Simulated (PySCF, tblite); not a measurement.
# C4H10BNO2: geometry, infrared bands and NMR shifts

Aim: predict the infrared bands and NMR shifts of C4H10BNO2 (`C/C(=C/[BH2-][NH3+])OC=O`).

Computed with tblite 0.8.0 and PySCF 2.14.0, with density-fitted response routines of our own, on a single molecule in the gas phase. Atoms are numbered from 0 throughout.

## Step 1: The molecule as given

18 atoms, charge 0, multiplicity 1; geometry from: force field or distance geometry start.

Bonds of the start (Å): C0–C1 1.48, C1–C2 1.36, C2–B3 1.57, B3–N4 1.55, C1–O5 1.39, O5–C6 1.40, C6–O7 1.27, C0–H8 1.11, C0–H9 1.09, C0–H10 1.11, C2–H11 1.10, B3–H12 1.15, B3–H13 1.19, N4–H14 1.04, N4–H15 1.02, N4–H16 1.04, C6–H17 1.07.

## Step 2: Optimising the geometry with GFN2-xTB

The job: settings as JSON, then the geometry in Å.

```
{"job": {"kind": "relax", "xc": "GFN2-xTB", "basis": "xTB"}, "charge": 0, "multiplicity": 1}
C     -2.075900    -1.153500     0.207000
C     -0.945700    -0.275800    -0.182400
C      0.343500    -0.656900     0.036800
B      1.475600     0.331800    -0.406100
N      2.788500    -0.338600     0.066100
O     -1.119100     0.972300    -0.767800
C     -1.828200     1.962100    -0.077900
O     -2.315700     1.746500     1.079000
H     -3.004400    -0.642000    -0.108500
H     -2.014200    -1.350100     1.282100
H     -2.010000    -2.126900    -0.321300
H      0.545700    -1.629900     0.497200
H      1.528000     0.449700    -1.552000
H      1.396500     1.356700     0.196100
H      2.537000    -1.038800     0.786100
H      3.210500    -0.846600    -0.714900
H      3.415400     0.339300     0.545500
H     -1.936100     2.907100    -0.576700
```

Command:

```sh
OMP_NUM_THREADS=1 python probes_run.py task.json out
```

The driver reads the jobs from task.json and runs them one after another.

What it wrote:

```text
step      E/eV     max force
  0    -704.47380    5.373
  1    -704.83432    5.358
  2    -705.02600    1.489
  3    -705.07255    0.789
  4    -705.14184    0.975
  5    -705.18657    0.970
  6    -705.21645    0.371
  7    -705.23060    0.307
  8    -705.24795    0.469
  9    -705.25934    0.391
 10    -705.26834    0.212
 11    -705.27530    0.196
 12    -705.28133    0.240
 13    -705.28578    0.184
 14    -705.28871    0.113
 15    -705.29094    0.113
 16    -705.29291    0.125
 17    -705.29447    0.118
 18    -705.29569    0.098
 19    -705.29692    0.087
 20    -705.29842    0.122
 21    -705.30016    0.098
 22    -705.30193    0.105
 23    -705.30364    0.103
 24    -705.30546    0.164
 25    -705.30743    0.175
 26    -705.30947    0.130
 27    -705.31137    0.116
 28    -705.31298    0.087
 29    -705.31445    0.116
 30    -705.31590    0.112
 31    -705.31714    0.076
 32    -705.31804    0.062
 33    -705.31881    0.060
 34    -705.31974    0.075
 35    -705.32091    0.073
 36    -705.32215    0.082
 37    -705.32338    0.076
 38    -705.32472    0.109
 39    -705.32676    0.118
 40    -705.33059    0.138
 41    -705.33396    0.134
 42    -705.33591    0.126
 43    -705.33781    0.160
 44    -705.33999    0.155
 45    -705.34303    0.114
 46    -705.34734    0.094
 47    -705.34908    0.093
 48    -705.35145    0.083
 49    -705.35302    0.081
 50    -705.35401    0.116
 51    -705.35493    0.062
 52    -705.35562    0.054
 53    -705.35690    0.073
 54    -705.35804    0.080
 55    -705.35952    0.103
 56    -705.36065    0.112
 57    -705.36165    0.074
 58    -705.36245    0.070
 59    -705.36325    0.110
 60    -705.36429    0.111
 61    -705.36542    0.074
 62    -705.36638    0.065
 63    -705.36730    0.071
 64    -705.36846    0.091
 65    -705.36951    0.081
 66    -705.37044    0.078
 67    -705.37127    0.093
 68    -705.37237    0.105
 69    -705.37410    0.124
 70    -705.37540    0.187
 71    -705.37802    0.127
 72    -705.37989    0.118
 73    -705.38115    0.062
 74    -705.38191    0.063
 75    -705.38251    0.061
 76    -705.38362    0.070
 77    -705.38448    0.081
 78    -705.38534    0.085
 79    -705.38625    0.114
 80    -705.38724    0.095
 81    -705.38872    0.091
 82    -705.39092    0.096
 83    -705.39223    0.105
 84    -705.39358    0.091
 85    -705.39491    0.098
 86    -705.39583    0.147
 87    -705.39765    0.096
 88    -705.39893    0.070
 89    -705.39992    0.053
 90    -705.40043    0.056
 91    -705.40113    0.054
 92    -705.40174    0.053
 93    -705.40234    0.058
 94    -705.40296    0.067
 95    -705.40378    0.072
 96    -705.40480    0.081
 97    -705.40596    0.081
 98    -705.40699    0.095
 99    -705.40784    0.076
100    -705.40843    0.045
101    -705.40896    0.050
102    -705.40944    0.066
103    -705.41001    0.077
104    -705.41050    0.062
105    -705.41090    0.059
106    -705.41119    0.049
107    -705.41147    0.042
108    -705.41180    0.052
109    -705.41211    0.047
110    -705.41238    0.043
111    -705.41267    0.036
112    -705.41294    0.035
113    -705.41315    0.038
114    -705.41329    0.036
115    -705.41341    0.024
116    -705.41350    0.019
117    -705.41357    0.023
118    -705.41364    0.021
119    -705.41374    0.025
120    -705.41386    0.028
121    -705.41398    0.021
122    -705.41409    0.021
123    -705.41420    0.022
124    -705.41432    0.025
125    -705.41442    0.020
126    -705.41450    0.022
127    -705.41459    0.025
128    -705.41472    0.031
129    -705.41493    0.038
130    -705.41518    0.033
131    -705.41539    0.031
132    -705.41554    0.028
133    -705.41567    0.030
134    -705.41583    0.042
135    -705.41600    0.030
136    -705.41619    0.031
137    -705.41639    0.031
138    -705.41657    0.033
139    -705.41680    0.035
140    -705.41706    0.033
141    -705.41730    0.034
142    -705.41749    0.051
143    -705.41769    0.033
144    -705.41797    0.046
145    -705.41825    0.058
146    -705.41853    0.042
147    -705.41880    0.037
148    -705.41908    0.038
149    -705.41943    0.049
150    -705.41992    0.067
151    -705.42064    0.077
152    -705.42017    0.417
153    -705.42203    0.070
154    -705.42277    0.070
155    -705.42341    0.488
156    -705.42557    0.093
157    -705.42680    0.082
158    -705.42600    0.632
159    -705.43043    0.096
160    -705.43229    0.085
161    -705.43363    0.611
162    -705.43695    0.075
163    -705.43834    0.082
164    -705.43758    0.656
165    -705.44154    0.097
166    -705.44281    0.101
167    -705.44505    0.635
168    -705.45010    0.238
169    -705.45481    0.178
170    -705.46663    0.561
171    -705.47666    0.727
172    -705.50208    0.618
173    -705.50135    0.834
174    -705.53728    0.471
175    -705.53690    0.940
176    -705.58593    0.573
177    -705.60059    1.158
178    -705.63641    0.447
179    -705.57502    1.272
180    -705.64919    0.486
181    -705.61235    1.044
182    -705.66343    0.250
183    -705.66197    0.613
184    -705.67422    0.192
185    -705.67615    0.355
186    -705.68167    0.149
187    -705.68748    0.179
188    -705.69092    0.188
189    -705.69452    0.198
190    -705.70021    0.165
191    -705.70450    0.210
192    -705.70853    0.132
193    -705.71148    0.201
194    -705.71459    0.134
195    -705.71791    0.127
196    -705.71992    0.107
197    -705.72144    0.142
198    -705.72312    0.098
199    -705.72502    0.098
200    -705.72654    0.075
201    -705.72748    0.061
202    -705.72820    0.052
203    -705.72884    0.046
204    -705.72928    0.046
205    -705.72959    0.043
206    -705.72985    0.044
207    -705.73007    0.041
208    -705.73027    0.036
209    -705.73045    0.025
210    -705.73058    0.021
211    -705.73066    0.024
212    -705.73071    0.031
213    -705.73075    0.038
214    -705.73080    0.038
215    -705.73087    0.035
216    -705.73094    0.022
217    -705.73099    0.015
218    -705.73103    0.015
219    -705.73107    0.012
220    -705.73110    0.011
221    -705.73113    0.011
222    -705.73115    0.009
```

Hardware: 1 thread of AMD EPYC 9R45, shared host.

Along the way: (not every step is listed)

| step | energy from step 0 (eV) | largest force (eV/Å) |
| --- | --- | --- |
| 0 | 0.0000 | 5.3735 |
| 1 | -0.3605 | 5.3583 |
| 2 | -0.5522 | 1.4889 |
| 3 | -0.5987 | 0.7887 |
| 4 | -0.6680 | 0.9752 |
| 5 | -0.7128 | 0.9695 |
| 6 | -0.7427 | 0.3714 |
| 7 | -0.7568 | 0.3067 |
| 8 | -0.7741 | 0.4688 |
| 28 | -0.8392 | 0.0875 |
| 48 | -0.8777 | 0.0827 |
| 68 | -0.8986 | 0.1049 |
| 88 | -0.9251 | 0.0700 |
| 108 | -0.9380 | 0.0516 |
| 128 | -0.9409 | 0.0309 |
| 148 | -0.9453 | 0.0381 |
| 168 | -0.9763 | 0.2382 |
| 188 | -1.2171 | 0.1884 |
| 208 | -1.2565 | 0.0363 |
| 217 | -1.2572 | 0.0154 |
| 218 | -1.2572 | 0.0148 |
| 219 | -1.2573 | 0.0117 |
| 220 | -1.2573 | 0.0114 |
| 221 | -1.2573 | 0.0110 |
| 222 | -1.2573 | 0.0094 |

Distances of close pairs at the start and the end, largest changes first:

| bond | before (Å) | after (Å) | change (Å) |
| --- | --- | --- | --- |
| O5–C6 | 1.399 | 1.296 | -0.103 |
| B3–N4 | 1.548 | 1.636 | +0.088 |
| C6–O7 | 1.274 | 1.208 | -0.066 |
| C2–B3 | 1.567 | 1.612 | +0.045 |
| C1–C2 | 1.362 | 1.324 | -0.039 |
| B3–H12 | 1.153 | 1.191 | +0.038 |
| C1–O5 | 1.389 | 1.425 | +0.036 |
| C6–H17 | 1.074 | 1.105 | +0.031 |

The next job starts from the end point, and lists it.

## Step 3: Infrared spectrum with GFN2-xTB

The job: settings as JSON, then the geometry in Å.

```
{"job": {"kind": "ir", "xc": "GFN2-xTB", "basis": "xTB"}, "charge": 0, "multiplicity": 1}
C     -2.227907    -1.314670    -0.021987
C     -1.037428    -0.443065    -0.296205
C      0.186898    -0.823869    -0.624346
B      1.468478     0.101009    -0.942221
N      2.196506     0.292814     0.510261
O     -1.419219     0.928223    -0.220149
C     -0.885842     1.734740     0.643113
O     -0.062676     1.500920     1.496116
H     -3.043304    -1.047814    -0.693109
H     -2.575369    -1.170545     1.001956
H     -1.972824    -2.359917    -0.166411
H      0.311680    -1.899343    -0.683825
H      2.245791    -0.450643    -1.656280
H      1.181151     1.196815    -1.317370
H      1.478081     0.713632     1.112392
H      2.482323    -0.603056     0.888021
H      2.995426     0.911646     0.436841
H     -1.330525     2.739439     0.521547
```

What it wrote:

```text
mode    cm-1     km/mol
  1     102.8      3.20
  2     112.4     20.05
  3     128.7      5.02
  4     147.4     16.56
  5     192.8      3.60
  6     250.4     37.20
  7     283.7     14.86
  8     301.9      3.90
  9     345.8     17.37
 10     392.6      1.64
 11     499.8      8.78
 12     529.2     14.42
 13     676.8     24.29
 14     684.3      7.29
 15     699.3     23.41
 16     774.5     39.26
 17     782.3     50.00
 18     873.9     25.35
 19     888.2     18.85
 20     934.1     11.52
 21     949.5     17.04
 22    1004.9     38.31
 23    1028.8     41.32
 24    1035.7     13.73
 25    1095.2    152.10
 26    1103.7     46.78
 27    1220.2    185.80
 28    1246.8     66.54
 29    1255.4    267.94
 30    1275.5     43.47
 31    1377.8     15.76
 32    1391.7      5.04
 33    1466.9      5.61
 34    1478.2      8.09
 35    1484.9     27.27
 36    1491.7     53.48
 37    1704.2     65.54
 38    1743.4    614.54
 39    2434.4    222.90
 40    2461.9    250.02
 41    2809.4    124.13
 42    2990.7     27.80
 43    3016.0     22.02
 44    3027.2     61.76
 45    3060.7     32.61
 46    3208.7    280.80
 47    3435.8      7.83
 48    3451.8      8.07
```

Hardware: 1 thread of AMD EPYC 9R45, shared host.

The strongest bands and the atoms that carry them (share of the mass-weighted mode):

| cm⁻¹ | km/mol | atoms |
| --- | --- | --- |
| 1095 | 152.1 | H12 33 %, H13 30 %, B3 22 % |
| 1220 | 185.8 | O5 49 %, C6 37 % |
| 1255 | 267.9 | H14 34 %, H15 17 %, H16 17 % |
| 1743 | 614.5 | C6 59 %, O7 31 % |
| 2434 | 222.9 | H13 86 % |
| 2462 | 250.0 | H12 87 % |
| 2809 | 124.1 | H17 94 % |
| 3209 | 280.8 | H14 94 % |

## Step 4: Nuclear shieldings: PBE0/pcSseg-1

The job, as its differences from that of step 3:

```diff
@@ -1,2 +1,2 @@
-{"job": {"kind": "ir", "xc": "GFN2-xTB", "basis": "xTB"}, "charge": 0, "multiplicity": 1}
+{"job": {"kind": "nmr", "xc": "PBE0", "basis": "pcSseg-1"}, "charge": 0, "multiplicity": 1}
 C     -2.227907    -1.314670    -0.021987
```

Method: GIAO PBE0/pcSseg-1 NMR shielding, non-relativistic, gas phase.

What it wrote:

```text
coarse grid: 14864 points
cycle   1  E = -387.7707601545  dE =  1.180e+00  |g| = 9.183e-01  |ddm| = 3.653e+00
cycle   2  E = -387.4742107078  dE =  2.965e-01  |g| = 1.551e+00  |ddm| = 1.628e+00
cycle   3  E = -387.9300959049  dE = -4.559e-01  |g| = 3.096e-01  |ddm| = 1.125e+00
cycle   4  E = -387.9483819789  dE = -1.829e-02  |g| = 8.899e-02  |ddm| = 2.556e-01
cycle   5  E = -387.9496117776  dE = -1.230e-03  |g| = 2.404e-02  |ddm| = 5.533e-02
cycle   6  E = -387.9497351579  dE = -1.234e-04  |g| = 5.715e-03  |ddm| = 2.120e-02
cycle   7  E = -387.9497417804  dE = -6.622e-06  |g| = 2.099e-03  |ddm| = 6.432e-03
final grid: 143168 points
cycle   8  E = -388.0131403956  dE = -3.432e-05  |g| = 1.548e-02  |ddm| = 3.385e-02
cycle   9  E = -388.0130841185  dE =  5.628e-05  |g| = 2.345e-02  |ddm| = 2.465e-02
cycle  10  E = -388.0131860364  dE = -1.019e-04  |g| = 2.449e-03  |ddm| = 1.445e-02
cycle  11  E = -388.0131872316  dE = -1.195e-06  |g| = 4.807e-04  |ddm| = 1.801e-03
cycle  12  E = -388.0131872647  dE = -3.305e-08  |g| = 2.235e-04  |ddm| = 4.357e-04
cycle  13  E = -388.0131872738  dE = -9.125e-09  |g| = 7.182e-05  |ddm| = 1.947e-04
cycle  14  E = -388.0131872750  dE = -1.165e-09  |g| = 1.912e-05  |ddm| = 6.931e-05
cycle  15  E = -388.0131872751  dE = -8.401e-11  |g| = 4.743e-06  |ddm| = 1.789e-05
converged SCF energy = -388.0131872751

GIAO shielding tensors (ppm)
atom      isotropic    diamagn.    paramagn.     s11        s22        s33       span
  0 C      160.916     246.704     -85.788    138.562    155.792    188.394     49.832
  1 C       29.255     258.210    -228.954    -82.128     73.413     96.481    178.609
  2 C       52.357     258.704    -206.346    -68.553     68.988    156.637    225.190
  3 B      125.668     189.680     -64.012    116.254    121.295    139.455     23.201
  4 N      229.921     317.812     -87.891    214.383    227.519    247.862     33.479
  5 O       54.761     402.750    -347.989    -98.550    110.440    152.394    250.943
  6 C       18.517     247.615    -229.098    -78.208     54.030     79.729    157.937
  7 O      -53.749     404.248    -457.997   -319.176   -143.180    301.109    620.285
  8 H       29.451      28.086       1.365     25.680     27.528     35.145      9.465
  9 H       29.719      29.425       0.295     25.973     28.233     34.952      8.979
 10 H       29.843      29.869      -0.026     25.832     28.894     34.804      8.972
 11 H       25.638      34.764      -9.127     22.197     25.231     29.485      7.289
 12 H       29.564      30.903      -1.339     26.579     29.128     32.986      6.407
 13 H       29.587      31.903      -2.316     26.922     29.723     32.117      5.195
 14 H       24.684      31.729      -7.046     13.492     20.761     39.799     26.307
 15 H       29.905      30.835      -0.930     24.049     26.288     39.378     15.330
 16 H       29.730      28.489       1.242     23.523     25.022     40.646     17.123
 17 H       23.436      26.974      -3.538     19.205     23.358     27.745      8.541
```

Wall time 14 s (1 thread of AMD EPYC 9R45, shared host); peak memory 0.84 GiB.

Shifts follow as δ = σ(reference) − σ, with reference shieldings (ppm) from runs at the same level and on the same kind of geometry: ¹H TMS 31.72, ¹³C TMS 186.9, ¹⁵N NH3 267.7, ¹⁷O H2O 336.1, ¹¹B BF3·OEt2 100.1. The references are single molecules in the gas phase, so shifts against H2O, NH3, PH3, H3PO4 or CFCl3 are not on the usual liquid scales and can be off by tens of ppm. Atoms listed in one row are averaged.

| atoms | environment | σ (ppm) | δ (ppm) | δ scaled to CDCl3 |
| --- | --- | --- | --- | --- |
| C6 | ester carbonyl carbon | 18.5 | 168.4 | 162.5 |
| C1 | alkene carbon bearing oxygen | 29.3 | 157.7 | 152.0 |
| C2 | β carbon of an enol-ether or enamine type C=C | 52.4 | 134.6 | 129.4 |
| C0 | allylic methyl carbon | 160.9 | 26.0 | 23.5 |
| H17 | hydrogen on an ester carbonyl carbon | 23.44 | 8.28 | 7.91 |
| H11 | hydrogen on a β carbon of an enol-ether or enamine type C=C | 25.64 | 6.08 | 5.84 |
| H14, H15, H16 | hydrogen on a donor nitrogen of a Lewis adduct | 28.11 | 3.61 | – |
| H12, H13 | hydrogen on a boron bonded to C, N | 29.58 | 2.14 | – |
| H8, H9, H10 | hydrogen on an allylic methyl carbon | 29.67 | 2.05 | 2.03 |
| B3 | boron bonded to C, N, 2 H | 125.7 | -25.6 | – |
| N4 | donor nitrogen of a Lewis adduct | 229.9 | 37.8 | – |
| O7 | ester carbonyl oxygen | -53.7 | 389.8 | – |
| O5 | ester alkoxy oxygen | 54.8 | 281.3 | – |

The scaled column applies a straight-line fit of computed shieldings to shifts measured in CDCl3 (root-mean-square error 0.16 ppm for H, 1.9 ppm for C).

The run also stored atomic charges by several schemes (e):

| atoms | Mulliken | IAO | Hirshfeld | ESP fit |
| --- | --- | --- | --- | --- |
| C0 | -0.16 | -0.43 | -0.12 | -0.67 |
| C1 | -0.02 | 0.17 | 0.07 | 0.54 |
| C2 | -0.29 | -0.28 | -0.14 | -0.61 |
| B3 | 0.05 | -0.23 | -0.04 | 0.37 |
| N4 | -0.34 | -0.43 | -0.10 | -0.66 |
| O5 | -0.42 | -0.30 | -0.07 | -0.44 |
| C6 | 0.47 | 0.42 | 0.19 | 0.72 |
| O7 | -0.48 | -0.48 | -0.24 | -0.61 |

Mayer bond orders: C0–C1 1.07, C1–C2 1.90, C2–B3 0.87, B3–N4 0.63, C1–O5 0.78, O5–C6 1.21, C6–O7 1.82.

## Step 5: Summary of results

| quantity | value |
| --- | --- |
| strongest single infrared mode (GFN2-xTB) | 1743 cm⁻¹, 615 km/mol |
| zero-point energy (GFN2-xTB) | 89.9 kcal/mol |
| ¹³C shifts against TMS (PBE0/pcSseg-1) | 168.4, 157.7, 134.6, 26.0 ppm |
| ¹H shifts against TMS (PBE0/pcSseg-1, means over atoms taken as alike) | 8.28, 6.08, 3.61, 2.14, 2.05 ppm |
| ¹¹B shifts against BF3·OEt2 (PBE0/pcSseg-1) | -25.6 ppm |
| ¹⁵N shifts against NH3 (PBE0/pcSseg-1) | 37.8 ppm |
| ¹⁷O shifts against H2O (PBE0/pcSseg-1) | 389.8, 281.3 ppm |

Relaxing lowered the energy by 1.257 eV in 222 steps; the close pair that moved most is O5–C6, from 1.399 to 1.296 Å. No mode is imaginary among the 48: a minimum at this level. The strongest single mode, at 1743 cm⁻¹, moves mainly C6 and O7. Unscaled tight-binding wavenumbers are off by several per cent, some by more. Its intensities can rank the bands wrongly. At PBE0/pcSseg-1: The widest tensor belongs to O7: span 620 ppm, with a paramagnetic part of -458 ppm.
